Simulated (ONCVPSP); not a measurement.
# Pseudopotential generation for arsenic: ONCV, PBE

Task: generate the file, and judge it by its errors in other configurations, its logarithmic derivatives, its ghosts and its cutoff.

Method: ONCVPSP 4.0.1.1 (patched build), PBE, scalar-relativistic.

## Step 1: The atom and the settings

The settings as typed:

| Property | Result |
| --- | --- |
| element | arsenic (As, Z = 33) |
| type | optimised norm-conserving Vanderbilt (ONCV) |
| frozen core | [Ar] |
| valence charge | 15 |
| reference configuration | 3d10 4s1.5 4p3.5 |
| partial waves | 4s: rc 1.70 bohr, ncon 4, nbas 8, qcut 3.9 1/bohr, 1 projector; 4p: rc 1.40 bohr, ncon 4, nbas 7, qcut 6.2 1/bohr, 2 projectors, debl 3.9 Ha; 3d: rc 0.75 bohr, ncon 4, nbas 8, qcut 23.1 1/bohr, 2 projectors, debl 1.4 Ha |
| local potential | polynomial inside 0.65 bohr (lpopt 3, dvloc0 3 Ha) |
| core correction | Teter function, fcfact 4.5, rcfact 1.2 |

An earlier all-electron run gives the scale for the radii.

All-electron outer shells of the reference configuration (PBE, scalar-relativistic, ld1.x):

```csv
shell,level (eV),outermost node (bohr),outermost maximum (bohr)
3s,-191.17,0.25,0.52
3p,-134.54,0.22,0.52
3d,-41.48,–,0.47
4s,-14.94,0.73,1.61
4p,-5.52,0.78,1.97
```

## Step 2: Generating the potential

As.dat reads:

```
# ATOM AND REFERENCE CONFIGURATION
# atsym  z   nc   nv     iexc    psfile
  As 33.00    5    3        4      upf
#
#   n    l    f
    1    0    2.00
    2    0    2.00
    2    1    6.00
    3    0    2.00
    3    1    6.00
    3    2   10.00
    4    0    1.50
    4    1    3.50
#
# PSEUDOPOTENTIAL AND OPTIMIZATION
# lmax
    2
#
#   l,   rc,      ep,       ncon, nbas, qcut
    0    1.70    0.00    4    8    3.90
    1    1.40    0.00    4    7    6.20
    2    0.75    0.00    4    8   23.10
#
# LOCAL POTENTIAL
# lloc, lpopt,  rc(5),   dvloc0
    4    3    0.65    3.00
#
# VANDERBILT-KLEINMAN-BYLANDER PROJECTORs
# l, nproj, debl
    0    1    1.60
    1    2    3.90
    2    2    1.40
#
# MODEL CORE CHARGE
# icmod, fcfact, rcfact
    3    4.50    1.20
#
# LOG DERIVATIVE ANALYSIS
# epsh1, epsh2, depsh
   -3.00    5.00    0.02
#
# OUTPUT GRID
# rlmax, drl
    6.00    0.01
#
# TEST CONFIGURATIONS
# ncnf
    4
# nvcnf
#   n    l    f
    3
    3    2   10.00
    4    0    2.00
    4    1    3.00
#
    3
    3    2   10.00
    4    0    2.00
    4    1    2.00
#
    3
    3    2   10.00
    4    0    2.00
    4    1    1.00
#
    3
    3    2   10.00
    4    0    0.00
    4    1    5.00
#
```

Run with:

```sh
$ oncvpsp.x < As.dat > As.out
```

Output in As.out (without the consistency checks and plot data):

```text
ONCVPSP  (Optimized Norm-Conservinng Vanderbilt PSeudopotential)
scalar-relativistic version 4.0.1.1, modified

#   n    l    f        energy (Ha)
    1    0    2.00    -4.3071691E+02
    2    0    2.00    -5.4668477E+01
    2    1    6.00    -4.7939366E+01
    3    0    2.00    -7.0253254E+00
    3    1    6.00    -4.9441513E+00
    3    2   10.00    -1.5245028E+00
    4    0    1.50    -5.4912177E-01
    4    1    3.50    -2.0297648E-01

Reference configufation results
  iterations    23
  all-electron total energy (Ha)   -2.26063454D+03

Begin loop to  construct optimized pseudo wave functions
and semi-local pseudopoentials for all angular momenta

Calculating optimized projector #   1

 for l=   0

    Fraction of norm inside rc  0.420314
    Optimizing pswf for qcut=   3.89 a_B^-1,  ecut=   7.56 Ha
    Residual kinetic energy error=  3.50D-03 Ha

    Energy error per electron        Cutoff
         Ha          eV             Ha
         0.01000     0.27211        6.20
         0.00100     0.02721       16.43
         0.00010     0.00272       54.85
         0.00001     0.00027       64.21

   Wellstate for l =  1  n =  6
     eigenvalue =   3.6970
     asymptotic potential =   4.1970
     half-point radius =  2.9955

Calculating optimized projector #   1

 for l=   1

    Fraction of norm inside rc  0.107316
    Optimizing pswf for qcut=   6.20 a_B^-1,  ecut=  19.22 Ha
    Residual kinetic energy error=  1.28D-03 Ha

    Energy error per electron        Cutoff
         Ha          eV             Ha
         0.01000     0.27211        2.60
         0.00100     0.02721       21.75
         0.00010     0.00272       70.39
         0.00001     0.00027       96.34

Calculating optimized projector #   2

 for l=   1

    Fraction of norm inside rc  0.100401
    Optimizing pswf for qcut=   6.20 a_B^-1,  ecut=  19.22 Ha
    Residual kinetic energy error=  4.80D-02 Ha

    Energy error per electron        Cutoff
         Ha          eV             Ha
         0.01000     0.27211       28.18
         0.00100     0.02721       91.88
         0.00010     0.00272      107.92
         0.00001     0.00027      145.44

WARNING wellstate: negative energy specified for n= 4 l=  2
WARNING scattering state with energy  0.25000000
WARNING will be used for the first projector

   Wellstate for l =  2  n =  4
     eigenvalue =   0.2500
     asymptotic potential =   0.7500
     half-point radius =  6.0908

Calculating optimized projector #   1

 for l=   2

    Fraction of norm inside rc  0.668651
    Optimizing pswf for qcut=  23.10 a_B^-1,  ecut= 266.76 Ha
    Residual kinetic energy error=  1.69D-07 Ha

    Energy error per electron        Cutoff
         Ha          eV             Ha
         0.01000     0.27211      161.56
         0.00100     0.02721      192.56
         0.00010     0.00272      217.66
         0.00001     0.00027      237.41

Calculating optimized projector #   2

 for l=   2

    Fraction of norm inside rc  0.015900
    Optimizing pswf for qcut=  23.10 a_B^-1,  ecut= 266.76 Ha
    Residual kinetic energy error=  9.49D-09 Ha

    Energy error per electron        Cutoff
         Ha          eV             Ha
         0.01000     0.27211      104.89
         0.00100     0.02721      147.88
         0.00010     0.00272      182.85
         0.00001     0.00027      211.22

Construct Vanderbilt / Kleinmman-Bylander projectors

B matrix Hermiticity error, ll=   1
   1   2   -2.0796E-04

  Orthonormal projector coefficients -2.1233E+01  5.3412E+00

B matrix Hermiticity error, ll=   2
   1   2    1.6431E-04

  Orthonormal projector coefficients -3.4907E+01 -8.0226E+00

Model core correction analysis
  based on d2Exc/dn_idn_j

d2excae - all-electron derivatives

   -3.601115D-02   -5.928301D-03   -2.925934D-03
   -5.927945D-03   -3.172929D-02   -2.473175D-02
   -2.925842D-03   -2.473155D-02   -2.497445D-02

d2excps - pseudofunction derivatives with no core correction

   -5.805682D-02   -6.574876D-03   -2.999031D-03
   -6.574391D-03   -3.270762D-02   -2.522031D-02
   -2.998953D-03   -2.522058D-02   -2.517932D-02

rms 2nd derivative error    7.366102E-03

rmatch, rhocmatch    0.6938   23.5624

Teter function model core charge with specified parameters

d2excps - pseudofunction derivatives with core correction

   -4.532373D-02   -6.275292D-03   -2.873647D-03
   -6.274835D-03   -3.249105D-02   -2.512637D-02
   -2.873560D-03   -2.512661D-02   -2.513858D-02

rms 2nd derivative error    3.124979E-03

Pseudoatom total energy -111.706102

Diagnostic tests using Vanderbilt-Kleinman-Bylander pseudopotentials
  1 or more projectors used as specified by nproj input data

   l    rcore       rmatch      e in        delta e   norm test  slope test

   0   1.7018865   1.7535594  -0.5491218  -0.0000036   0.9999995   1.0000237

   1   1.4053846   1.4480552  -0.2029765   0.0000057   1.0000690   1.0000613
run_diag: lschvkbbe ERROR   2   2   1  60  3.69702352E+00  3.27732117E+00
   1   1.4053846   1.4480552   3.6970235  -0.4197024   0.1637763   0.2367514

   2   0.7544061   0.7773115  -1.5245028  -0.0000477   1.0002655   1.0002884
   2   0.7544061   0.7773115   0.2500000  -0.0000573   1.0005084   1.0005084

 Testing for bound ghosts
   n   l    E NL Schr. Eq   E Basis Diag.   E Cutoff

       0                       -8.020868     64.52  WARNING - GHOST(-)
   1   0       -0.549125       -0.545955     64.52

       1                       -3.077128    111.03  WARNING - GHOST(-)
   2   1       -0.202971       -0.141765    111.03

   3   2       -1.524550       -1.511194    605.02

 Testing for highly-localized positive-energy ghosts
       l    <radius>/rc     E Basis Diag.   E Cutoff

       1        0.925163        9.936263    111.03  WARNING - GHOST(+)

Test configuration 0

   n   l     f        eae           eps        diff
   1   0  2.0000 -430.71690897
   2   0  2.0000  -54.66847728
   2   1  6.0000  -47.93936625
   3   0  2.0000   -7.02532537
   3   1  6.0000   -4.94415133
   3   2 10.0000   -1.52450276   -1.52455046   -4.77D-05
   4   0  1.5000   -0.54912177   -0.54912537   -3.60D-06
   4   1  3.5000   -0.20297648   -0.20297078    5.70D-06

    Total energies and differences
      AE_ref= -2.26063454D+03  AE_tst= -2.26063454D+03  dif=  0.00D+00
      PS_ref= -1.11706102D+02  PS_tst= -1.11706102D+02  dif=  2.84D-14
      PSP excitation error= -2.84D-14

Test configuration 1

   n   l     f        eae           eps        diff
   1   0  2.0000 -430.68474654
   2   0  2.0000  -54.63741766
   2   1  6.0000  -47.90834793
   3   0  2.0000   -6.99360286
   3   1  6.0000   -4.91255763
   3   2 10.0000   -1.49369658   -1.49352458    1.72D-04
   4   0  2.0000   -0.53265325   -0.53264429    8.96D-06
   4   1  3.0000   -0.19091332   -0.19091895   -5.63D-06

    Total energies and differences
      AE_ref= -2.26063454D+03  AE_tst= -2.26080651D+03  dif= -1.72D-01
      PS_ref= -1.11706102D+02  PS_tst= -1.11878081D+02  dif= -1.72D-01
      PSP excitation error=  1.17D-05

Test configuration 2

   n   l     f        eae           eps        diff
   1   0  2.0000 -431.04793338
   2   0  2.0000  -54.99773572
   2   1  6.0000  -48.26903610
   3   0  2.0000   -7.35274464
   3   1  6.0000   -5.27167127
   3   2 10.0000   -1.85213267   -1.85032002    1.81D-03
   4   0  2.0000   -0.85830378   -0.85826102    4.28D-05
   4   1  2.0000   -0.49022998   -0.49023910   -9.13D-06

    Total energies and differences
      AE_ref= -2.26063454D+03  AE_tst= -2.26047028D+03  dif=  1.64D-01
      PS_ref= -1.11706102D+02  PS_tst= -1.11541793D+02  dif=  1.64D-01
      PSP excitation error= -4.89D-05

Test configuration 3

   n   l     f        eae           eps        diff
   1   0  2.0000 -431.48242963
   2   0  2.0000  -55.42607330
   2   1  6.0000  -48.69813149
   3   0  2.0000   -7.77848885
   3   1  6.0000   -5.69728781
   3   2 10.0000   -2.27619489   -2.27074626    5.45D-03
   4   0  2.0000   -1.22918273   -1.22890597    2.77D-04
   4   1  1.0000   -0.83306953   -0.83287813    1.91D-04

    Total energies and differences
      AE_ref= -2.26063454D+03  AE_tst= -2.25981179D+03  dif=  8.23D-01
      PS_ref= -1.11706102D+02  PS_tst= -1.10883267D+02  dif=  8.23D-01
      PSP excitation error= -8.70D-05

Test configuration 4

   n   l     f        eae           eps        diff
   1   0  2.0000 -430.80800540
   2   0  2.0000  -54.75646416
   2   1  6.0000  -48.02717547
   3   0  2.0000   -7.11544372
   3   1  6.0000   -5.03385765
   3   2 10.0000   -1.61183053   -1.61352069   -1.69D-03
   4   1  5.0000   -0.23642924   -0.23643244   -3.20D-06

    Total energies and differences
      AE_ref= -2.26063454D+03  AE_tst= -2.26010620D+03  dif=  5.28D-01
      PS_ref= -1.11706102D+02  PS_tst= -1.11177598D+02  dif=  5.29D-01
      PSP excitation error= -1.62D-04
```

Wall time 2.5 s (1 thread of AMD EPYC 9R45, shared host).

The projector energies used in the d channel were -1.525, 0.250 Ha; the program set a typed value aside.

All-electron and pseudo partial waves u(r) = r·R(r), from the program's wave files:

```csv
r (bohr),4p AE,4p PS
0.085,0.1640,0.0042
0.170,0.0984,0.0160
0.255,-0.0844,0.0331
0.340,-0.2256,0.0542
0.425,-0.2832,0.0790
0.510,-0.2686,0.1085
0.595,-0.2056,0.1429
0.680,-0.1157,0.1809
0.765,-0.0145,0.2202
0.850,0.0882,0.2587
0.935,0.1861,0.2970
1.020,0.2759,0.3376
1.105,0.3559,0.3832
1.190,0.4257,0.4340
1.275,0.4852,0.4864
1.360,0.5351,0.5350
1.445,0.5760,0.5759
1.530,0.6087,0.6086
1.615,0.6340,0.6339
1.700,0.6526,0.6525
1.785,0.6652,0.6652
1.870,0.6726,0.6725
1.955,0.6754,0.6753
2.040,0.6742,0.6741
2.125,0.6695,0.6695
2.210,0.6620,0.6620
```

Densities times 4π (e/bohr³); a dash where the program caps the true core:

```csv
r (bohr),pseudo valence,true core,model core
0.085,3.746,–,102.6
0.255,89.12,318.6,78.6
0.425,87.15,81.64,45.49
0.595,38.22,41.35,19.22
0.765,16.73,15.07,5.538
0.935,7.593,4.78,0.9321
1.105,3.801,1.438,0.05672
1.275,2.259,0.4246,0.0003575
1.445,1.569,0.1249,0.001786
1.615,1.171,0.03687,6.609e-05
1.785,0.8969,0.01095,9.232e-05
1.955,0.692,0.003277,3.591e-05
2.125,0.5327,0.0009871,2.24e-06
```

## Step 3: The configuration tests of the same run

The tests as a table, with energies relative to 3d10 4s1.5 4p3.5.

```tsv
valence configuration	charge	ΔE all-electron (eV)	error AE − PS (meV)
3d10 4s2 4p3	0	-4.679	+0.3
3d10 4s2 4p2	+1	4.470	-1.3
3d10 4s2 4p1	+2	22.388	-2.4
3d10 4s0 4p5	0	14.377	-4.4
```

## Step 4: Does it scatter like the atom?

Taken from the files of the generation run. The phase is arctan(r·R′/R) of the radial function R, unwrapped, with energies in Ha. A pole is an energy at which the radial function vanishes at the test radius. The pseudo phase is shifted by a multiple of π to meet the all-electron one at the reference energy. Levels narrower than the energy grid can be missing from the poles. The last column is the largest difference on the grid between −0.5 and +0.5 Ha.

```tsv
channel	radius (bohr)	reference (Ha)	poles AE	poles PS	window around the reference with phases within 0.05 rad (Ha)	largest difference near zero (rad)
s	1.72	-0.55	1.78	1.56	below 2.2	0.005
p	1.42	-0.20	none	none	above -2.4	0.001
d	0.76	-1.52	2.50	2.50	the whole range	0.000
```

Phases (rad) along the scan:

```csv
E (Ha),s AE,s PS,p AE,p PS
-2.98,1.136,1.129,1.192,1.476
-2.54,1.045,1.038,1.135,1.200
-2.10,0.894,0.884,1.063,1.091
-1.66,0.607,0.596,0.965,0.979
-1.22,0.044,0.035,0.824,0.831
-0.78,-0.648,-0.649,0.609,0.611
-0.34,-1.062,-1.063,0.278,0.278
0.10,-1.272,-1.276,-0.162,-0.161
0.54,-1.393,-1.400,-0.584,-0.583
0.98,-1.472,-1.485,-0.885,-0.883
1.42,-1.531,-1.551,-1.079,-1.078
1.86,-1.579,-1.611,-1.207,-1.207
2.30,-1.622,-1.675,-1.296,-1.296
2.74,-1.664,-1.760,-1.362,-1.362
3.18,-1.710,-1.911,-1.412,-1.412
3.62,-1.766,-2.335,-1.453,-1.453
4.06,-1.840,-3.668,-1.486,-1.486
4.50,-1.955,-4.303,-1.516,-1.516
4.94,-2.168,-4.489,-1.542,-1.541
```

## Step 5: Plane-wave cutoff and ghosts

Read off the output, the cutoffs (Ha) at which the residual kinetic energy of the hardest occupied pseudo-wave falls to 1 and 0.1 mHa per electron: 193 Ha and 218 Ha.

The program's own ghost test: GHOST(-) flagged for s at -218.3 eV, p at -83.7 eV; GHOST(+) flagged for p at 270.4 eV.

Cutoff (Ha) at which the first wave of each channel reaches a given error (Ha per electron):

```csv
error,s,p,d
1.0e-02,6.2,2.6,161.6
3.2e-03,7.8,7.5,177.8
1.0e-03,16.4,21.8,192.6
3.2e-04,45.4,60.9,205.8
1.0e-04,54.8,70.4,217.7
3.2e-05,59.9,77.0,228.2
1.0e-05,64.2,96.3,237.4
```

## Step 6: Results

```
                                                quantity                            value
  cutoffs for 1 and 0.1 mHa per electron, occupied waves                193 Ha and 218 Ha
                                            bound ghosts  s at -218.26 eV, p at -83.73 eV
                                          GHOST(+) flags                      p at 270 eV
                            largest test error (AE − PS)       -4.4 meV, for 3d10 4s0 4p5
largest phase difference near zero energy, channels read                        0.005 rad
 rms error of d²Exc/dn², without and with the model core                7.37 and 3.12 mHa
                 projector energies reset by the program              d: -1.525, 0.250 Ha
```

In words: It has a bound ghost (s, p), a state that the atom doesn't have, and that rules the file out. The worst unpolarised test, 3d10 4s0 4p5, is off by 4.4 meV on 14.4 eV; by total energies transferability rates as very good. Atomic tests can pass in spite of a ghost, since they solve only for the levels asked. By its cutoff, 193 Ha for the looser tolerance, it is very hard. At the looser tolerance the 3d wave is the slowest; 4p needs 22 Ha. Near zero energy the phases of the channels with partial waves agree within 0.005 rad. The program also flags highly localised states, GHOST(+) (p). All of this concerns the isolated atom, not yet a solid.
